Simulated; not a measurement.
# Monolayer Nb2S2N (M2XT2-fcc type, a generated structure): relaxation and tunnelling images

The task: relax monolayer Nb2S2N (M2XT2-fcc type, a generated structure) and compute the vacuum tail of its states by energy, as an STM tip samples it.

Method: DFT PBE+D3(BJ), scalar-relativistic, plane waves, PAW.

### Step 1. The starting structure

The structure is trigonal, space group P-3m1 (No. 164). The conventional cell has a = 3.104 Å, b = 3.104 Å, c = 26.156 Å, α = 90.00°, β = 90.00°, γ = 120.00°. Nb (site symmetry 3m) is surrounded by 3 N at 2.19 Å and 3 S at 2.56 Å. N (site symmetry -3m) is surrounded by 6 Nb at 2.19 Å. S (site symmetry 3m) is surrounded by 3 Nb at 2.56 Å.

Structure file:

```cif
data_structure
_symmetry_space_group_name_H-M 'P-3m1'
_symmetry_Int_Tables_number 164
_cell_length_a 3.1041
_cell_length_b 3.1041
_cell_length_c 26.1561
_cell_angle_alpha 90.000
_cell_angle_beta 90.000
_cell_angle_gamma 120.000
_cell_volume 218.26
loop_
_atom_site_label
_atom_site_type_symbol
_atom_site_symmetry_multiplicity
_atom_site_Wyckoff_symbol
_atom_site_fract_x
_atom_site_fract_y
_atom_site_fract_z
_atom_site_occupancy
Nb1 Nb 2 d 0.33333 0.66667 0.54785 1
N1 N 1 b 0.00000 0.00000 0.50000 1
S1 S 2 d 0.66667 0.33333 0.61768 1
```

Free-standing sheet.

### Step 2. Relaxing the sheet and its cell in the plane

Contents of input.yaml:

```yaml
crystal:
  lattice:
    - [3.10412, 0.0, 0.0]
    - [-1.55206, 2.68824678, 0.0]
    - [0.0, 0.0, 26.1561187202]
  atoms:
    - { symbol: Nb, position: [0.33333333, 0.66666667, 0.5478547938] }
    - { symbol: Nb, position: [0.66666667, 0.33333333, 0.4521452062] }
    - { symbol: "N", position: [0.0, 0.0, 0.5] }
    - { symbol: S, position: [0.66666667, 0.33333333, 0.6176802794] }
    - { symbol: S, position: [0.33333333, 0.66666667, 0.3823197206] }
basis:
  ecutwfc: 420.0
  fft_grid_basis: typed
kpoints:
  mp_grid: { grid: [12, 12, 1] }
hamiltonian:
  xc: pbe
  dispersion: d3bj
  pseudopotentials: { kind: paw }
scf:
  occupations: { method: gaussian, width: 0.05 }
output:
  forces: true
  eigenvalues: true
  stress: true
efield:
  axis: 3
  dipole_correction: true
  ramp_width: 0.04
relax:
  adjacent_minimum: "off"
  f_tol: 0.02
  max_steps: 60
  cell: { fix: [c, alpha, beta], stress_tol: 0.05 }
```

Command:

```bash
dft run input.yaml --threads 1 --pin off --max-ram 2211MiB --backend cpu --events-out ev --progress --plain --runs-dir out
```

The program printed:

```text
Warning: RAYON_NUM_THREADS=1 ignored (pool sized by the plan → 1); use --threads N
Engine: dft, aarch64-unknown-linux-gnu
Pseudopotentials: kind: paw
Pseudopotential: Nb, paw, valence charge 13, recommended cutoff 420 eV (normal), Nb.paw
Pseudopotential: N, paw, valence charge 5, recommended cutoff 420 eV (normal), N.paw
Pseudopotential: S, paw, valence charge 6, recommended cutoff 420 eV (normal), S.paw
Functional definition: PBE
  parameter kappa = 0.804
  parameter beta = 0.06672455060314922
  exchange = pbe_x(kappa = kappa, mu = beta*pi^2/3)
  correlation = pbe_c(beta = beta)
Crystal: 5 atoms, lattice volume = 218.263 Å³
Basis set: ecut = 420 eV, 4251 PW (Γ), exchange–correlation on 48×48×360 points (8 copies of the dense FFT grid, shifted against one another)
Bands: 27, of which v1, the nominal top of the filled ones, is band 22 counted from 1 (21 counted from 0)
Symmetry: 6 space group operations
k-points: 19 of 144 (time reversal used)
Non-local potential: Nb, projectors of the file, l = 0: 3, l = 1: 2, l = 2: 2, l = 3: 1
Non-local potential: N, projectors of the file, l = 0: 2, l = 1: 2, l = 2: 1
Non-local potential: S, projectors of the file, l = 0: 2, l = 1: 2, l = 2: 2
PAW form: soft (Blöchl's): semilocal exchange-correlation on the pseudo side does not see the compensation charge
PAW one-centre angular grid: Nb, 590 points (default); XC on 64 Gauss nodes
PAW one-centre angular grid: N, 110 points (default); XC on 64 Gauss nodes
PAW one-centre angular grid: S, 110 points (default); XC on 64 Gauss nodes
Initial density: superposition of atomic densities (neutral atoms: chi_scale 0, normalization atom), corrected by the library's trained network
Initial wavefunctions: pseudopotential atomic-orbital guess
Functional: x = pbe(κ = 0.804, μ = 0.2195149727645171), c = pbe(β = 0.06672455060314922)
SCF iter   1: F=—  HF=-11299.155598 eV  |F-HF|=—  |Δ(HF+E_count)|=         —  Δρ=3.78e-3  dr2=6.30e-2  ethr=1.77e-3  p=0.000 e·Å  D=3.87e-14 V/Å  ΔV_dip=-0.00 eV  dr2_dipole=1.85e-7  V_vac-E_F(+/−)=5.25/5.25 eV  ⟨swp⟩=9.1  Hψ=3073  notcnv=0
efield: sawtooth ramp at fractional position 0.9800 (placed from the atoms, in the widest stretch of the axis that holds none; the zero of the levels goes with the place), width 0.0400; the density the first Hamiltonian is built on has a dipole p = 0.000 e·Å; the dipole correction subtracts the counter field D = 3.87e-14 V/Å, which shifts the + side's vacuum level by -0.00 eV against the − side's; the planar-averaged density in the ramp window peaks in size at 2.7e-6 e/Å³
preconditioner: auto → LDOS  [metal: Δε(μ)=0.014 eV  Ē_g=7.962 eV  σ=0.050 eV  W_gap=0.15  n_scr=16 (ndim 8)  ℏωp=13.1 eV  f_vac=0.630  D(μ)=3.05/eV (n_scr^D=12)  β→1.0]
SCF iter   2: F=—  HF=-11299.153190 eV  |F-HF|=—  |Δ(HF+E_count)|=   2.41e-3  Δρ=7.10e-4  dr2=8.50e-4  ethr=1.46e-4  p=-0.000 e·Å  D=-1.25e-5 V/Å  ΔV_dip=0.00 eV  dr2_dipole=9.51e-8  V_vac-E_F(+/−)=5.26/5.26 eV  ⟨swp⟩=2.1  Hψ=746  notcnv=0  defer=20
SCF iter   3: F=—  HF=-11299.153978 eV  |F-HF|=—  |Δ(HF+E_count)|=   7.88e-4  Δρ=4.03e-4  dr2=5.06e-4  ethr=1.98e-6  p=-0.000 e·Å  D=-3.12e-6 V/Å  ΔV_dip=0.00 eV  dr2_dipole=3.31e-10  V_vac-E_F(+/−)=5.24/5.24 eV  ⟨swp⟩=3.0  Hψ=1019  notcnv=0  defer=20
SCF iter   4: F=—  HF=-11299.153895 eV  |F-HF|=—  |Δ(HF+E_count)|=   8.40e-5  Δρ=1.03e-4  dr2=1.32e-5  ethr=1.18e-6  p=0.000 e·Å  D=2.89e-6 V/Å  ΔV_dip=-0.00 eV  dr2_dipole=3.26e-10  V_vac-E_F(+/−)=5.25/5.25 eV  ⟨swp⟩=2.0  Hψ=749  notcnv=0  defer=20
SCF iter   5: F=—  HF=-11299.153975 eV  |F-HF|=—  |Δ(HF+E_count)|=   8.09e-5  Δρ=2.59e-5  dr2=3.01e-6  ethr=3.06e-8  p=-0.000 e·Å  D=-1.06e-7 V/Å  ΔV_dip=0.00 eV  dr2_dipole=1.37e-11  V_vac-E_F(+/−)=5.25/5.25 eV  ⟨swp⟩=2.0  Hψ=893  notcnv=0  defer=20
SCF iter   6: F=—  HF=-11299.153978 eV  |F-HF|=—  |Δ(HF+E_count)|=   2.53e-6  Δρ=9.30e-6  dr2=2.32e-7  ethr=7.00e-9  p=0.000 e·Å  D=3.25e-7 V/Å  ΔV_dip=-0.00 eV  dr2_dipole=2.81e-12  V_vac-E_F(+/−)=5.25/5.25 eV  ⟨swp⟩=2.9  Hψ=995  notcnv=0  defer=20
SCF iter   7: F=-11299.153979 eV  HF=-11299.153978 eV  |F-HF|=1.20e-7  |Δ(HF+E_count)|=   5.05e-7  Δρ=2.32e-6  dr2=1.34e-8  ethr=2.33e-10  p=-0.000 e·Å  D=-5.90e-8 V/Å  ΔV_dip=0.00 eV  dr2_dipole=5.75e-13  V_vac-E_F(+/−)=5.25/5.25 eV  ⟨swp⟩=11.1  Hψ=2613  notcnv=0
SCF 1 converged in 7 iterations: F = -11299.153979 eV  dr2 = 1.34e-8
relax step   1: F+E_penalty+E_count = -11299.15397854 eV  Δ(F+E_penalty+E_count) = +0.000e0 eV  max|allowed force component| = 1.781e0 eV/Å  Δτ_max = 0.0000 Å  P = -0.709 GPa  Ω = 218.263 Å³  fix = [c, alpha, beta]  reactions: c -5.715 GPa  (7 SCF iters, dr2 threshold 1.00e-7 eV, accepted)
[... from here on, the SCF cycles and remarks between the steps are left out ...]
relax step   2: F+E_penalty+E_count = -11299.62460602 eV  Δ(F+E_penalty+E_count) = -4.706e-1 eV  max|allowed force component| = 9.338e-1 eV/Å  Δτ_max = 0.1946 Å  P = +1.171 GPa  Ω = 226.510 Å³  energy of the carried Pulay correction = -2.274e-3 eV  fix = [c, alpha, beta]  reactions: c -1.414 GPa  (6 SCF iters, dr2 threshold 5.00e-7 eV, accepted)
relax step   3: F+E_penalty+E_count = -11299.82052918 eV  Δ(F+E_penalty+E_count) = -1.959e-1 eV  max|allowed force component| = 4.459e-1 eV/Å  Δτ_max = 0.1951 Å  P = +0.560 GPa  Ω = 245.673 Å³  energy of the carried Pulay correction = -7.246e-3 eV  fix = [c, alpha, beta]  reactions: c +1.490 GPa  (9 SCF iters, dr2 threshold 5.00e-7 eV, accepted)
relax step   4: F+E_penalty+E_count = -11299.85302147 eV  Δ(F+E_penalty+E_count) = -3.249e-2 eV  max|allowed force component| = 6.967e-2 eV/Å  Δτ_max = 0.0719 Å  P = -0.126 GPa  Ω = 241.864 Å³  energy of the carried Pulay correction = -6.290e-3 eV  fix = [c, alpha, beta]  reactions: c -0.313 GPa  (6 SCF iters, dr2 threshold 5.00e-7 eV, accepted)
relax step   5: F+E_penalty+E_count = -11299.85355804 eV  Δ(F+E_penalty+E_count) = -5.366e-4 eV  max|allowed force component| = 2.509e-2 eV/Å  Δτ_max = 0.0127 Å  P = +0.038 GPa  Ω = 242.314 Å³  energy of the carried Pulay correction = -6.404e-3 eV  fix = [c, alpha, beta]  reactions: c +0.059 GPa  (5 SCF iters, dr2 threshold 3.03e-7 eV, accepted)
relax step   6: F+E_penalty+E_count = -11299.85363957 eV  Δ(F+E_penalty+E_count) = -8.153e-5 eV  max|allowed force component| = 1.777e-3 eV/Å  Δτ_max = 0.0029 Å  P = -0.011 GPa  Ω = 242.262 Å³  energy of the carried Pulay correction = -6.391e-3 eV  fix = [c, alpha, beta]  reactions: c -0.032 GPa  (4 SCF iters, dr2 threshold 3.93e-8 eV, accepted)
relax step   7: F+E_penalty+E_count = -11299.86529102 eV  Δ(F+E_penalty+E_count) = -1.165e-2 eV  max|allowed force component| = 1.633e-3 eV/Å  Δτ_max = 0.0000 Å  P = +0.050 GPa  Ω = 242.262 Å³  fix = [c, alpha, beta]  reactions: c -0.004 GPa  stress off target by 7.67e-2 GPa on what of the cell is left free  SCF on the basis re-selected at this cell (its energy is not comparable with the rows above)  (7 SCF iters)
relax step   8: F+E_penalty+E_count = -11299.86528688 eV  Δ(F+E_penalty+E_count) = +4.135e-6 eV  max|allowed force component| = 1.838e-3 eV/Å  Δτ_max = 0.0019 Å  P = -0.000 GPa  Ω = 242.641 Å³  energy of the carried Pulay correction = -9.375e-5 eV  fix = [c, alpha, beta]  reactions: c -0.001 GPa  (5 SCF iters, dr2 threshold 1.47e-8 eV, accepted)
relax step   9: F+E_penalty+E_count = -11299.86536131 eV  Δ(F+E_penalty+E_count) = -7.443e-5 eV  max|allowed force component| = 1.831e-3 eV/Å  Δτ_max = 0.0000 Å  P = -0.000 GPa  Ω = 242.641 Å³  fix = [c, alpha, beta]  reactions: c -0.001 GPa  stress off target by 1.50e-4 GPa on what of the cell is left free  SCF on the basis re-selected at this cell (its energy is not comparable with the rows above)  (4 SCF iters)
basis re-selected at this cell: Δ(F+E_penalty+E_count) = -7.443e-5 eV, ΔP = +0.000 GPa vs the last step (what re-selecting the basis moved, of the pressure what is left beyond the Pulay correction that the steps carried, after the strain that the cell walked since its last selection, with what the two solves' SCF thresholds leave and, on support functions, any second-order correction that the steps lacked; it is no measure of the basis error at this ecutwfc). This SCF's stress stands 1.50e-4 GPa from its target on what of the cell is left free (relax.cell.stress_tol is 5.00e-2 GPa) and its largest allowed force component is 1.83e-3 eV/Å (relax.f_tol is 2.00e-2 eV/Å): within both
SCF converged after 4 iterations
Free energy (F): -11299.865361 eV
Harris-Foulkes:  -11299.865361 eV  (|F-HF|=1.15e-8)
Internal energy: -11299.862772 eV  (E = F + TS)
E sigma→0 (E₀):  -11299.864067 eV
Entropy (-TS):   -0.002589 eV (-0.518 meV/atom)
Fermi energy:    0.465335 eV
Dipole field:    D = -0.000000 V/Å  (p = -0.000000 e·Å, saw-weighted, corrected)
Work function:   Φ+ = 5.4345 eV   Φ− = 5.4345 eV
Levels:          The Fermi level and band energies are counted from a zero that moves with the ramp; work functions are not
--- Per-component energies (eV) ---
  E_band       = -752.705209
  E_kinetic    = 1136.577106
  E_local      = -48026.460532  (includes V_loc(G=0)·N_el)
  E_nonlocal   = 338.854719
  E_hartree    = 23360.417386
  E_xc         = -607.797412
  E_vxc        = -680.459227  (∫ρ·V_xc dr)
  E_paw        = -7473.261436  (= ΣΔE_a)
  E_vpaw       = -242.052359  (= ΣTr[D̂ρ^β])
  E_aug_tail   = 0.000112  (compensation charges beyond the density's cutoff)
  E_efield     = 0.000000  (sawtooth field / dipole correction)
  E_vefield    = 0.000000  (∫n·V_field dr)
  E_ewald      = 19973.676280
  E_disp       = -1.868995  (pairwise vdW)
  E_smearing   = -0.002589  (= −TS)
  E_closure    = -0.000000  (closes the sum)
  Σ components = -11299.865361   (vs F -11299.865361, Δ=0.00e0)
--- Forces (eV/Å), atoms counted from 1 ---
  atom   1  Nb    -0.00000000    -0.00000000    -0.00183148
  atom   2  Nb    -0.00000000     0.00000000     0.00183118
  atom   3  N      0.00000000     0.00000000     0.00000008
  atom   4  S      0.00000000     0.00000000     0.00136969
  atom   5  S      0.00000000    -0.00000000    -0.00136945
  max |Σ_I F_I| component: 8.09e-9 eV/Å
--- Stress (GPa, compression-positive) ---
        0.000150       0.000000       0.000000
       -0.000000       0.000150       0.000000
        0.000000       0.000000      -0.001314
  P = ⅓ Tr σ = -0.0003 GPa (-0.003 kbar)
--- Band table (eV; the first three rows and the last of 19) ---
  k-point 0: bands = ["-55.4648", "-55.3492", "-31.8951", "-31.3795", "-31.3795", "-31.2725", "-31.2725", "-31.2403", "-15.8592", "-13.1257", "-12.8076", "-6.9529", "-5.8752", "-5.8752", "-3.6551", "-2.0936", "-1.8750", "-1.8750", "-0.8504", "-0.8504", "-0.2402", "-0.2402", "0.1542", "1.2686", "1.6233", "1.6233", "3.2041"]
[... 3 lines left out ...]
--- Relaxed structure (7 steps of the walk, 7 accepted, 2 SCFs on fresh bases) ---
  F+E_penalty+E_count = -11299.86536131 eV   max|allowed force component| = 1.831e-3 eV/Å   (the final SCF, on the basis selected at the relaxed cell)
  cell:  # Å, volume = 242.6410 Å³
    - [3.2728802683996685, -1.0591254390785164e-33, 4.994725504205959e-82]
    - [-1.6364401341998343, 2.834397455978945, -9.857768884441993e-82]
    - [4.2086850113794907e-81, -7.161532125239683e-81, 26.1561187202]
  atoms:
    - { symbol: Nb, position: [0.3333333333333333, 0.6666666666666666, 0.5436221175643409] }
    - { symbol: Nb, position: [0.6666666666666666, 0.3333333333333333, 0.4563778826359895] }
    - { symbol: N, position: [-8.51840804914341e-26, -3.1042739516004785e-30, 0.49999999972683484] }
    - { symbol: S, position: [0.6666666666666666, 0.3333333333333333, 0.6050807691341576] }
    - { symbol: S, position: [0.3333333333333333, 0.6666666666666666, 0.3949192309386774] }
```

Run time: 3.3 min. Hardware: 1 thread of Arm Neoverse N1, shared host; peak memory 0.46 GiB.

The steps of the relaxation:

| step | E - E(step 1) (eV/cell) | largest force component (eV/Å) |
| --- | --- | --- |
| 1 | 0.0000 | 1.7811 |
| 2 | -0.4706 | 0.9338 |
| 3 | -0.6665 | 0.4459 |
| 4 | -0.6990 | 0.0697 |
| 5 | -0.6996 | 0.0251 |
| 6 | -0.6997 | 0.0018 |
| 7 | -0.7113 | 0.0016 |
| 8 | -0.7113 | 0.0018 |
| 9 | -0.7114 | 0.0018 |

Step 1 is the start. Steps 7, 9 each repeat the geometry before them on a plane-wave basis chosen anew, so the energy can jump there without any move.

|  | before | after | change |
| --- | --- | --- | --- |
| a (Å) | 3.104 | 3.273 | +5.4 % |
| b (Å) | 3.104 | 3.273 | +5.4 % |
| γ (°) | 120.00 | 120.00 | +0.0 % |
| thickness between outer atoms (Å) | 6.156 | 5.497 | -10.7 % |

A dipole layer in the vacuum cancels the field that periodic copies would set up if the slab's two faces differ.

From the log: work function 5.43 eV.

### Step 3. The cell for the images

Clean surface before relaxation. Layers, bottom to top:

| plane | atoms per cell | height over the lowest (Å) |
| --- | --- | --- |
| 1 | S | 0.00 |
| 2 | Nb | 1.61 |
| 3 | N | 2.75 |
| 4 | Nb | 3.89 |
| 5 | S | 5.50 |

[end of part 1 of 2]
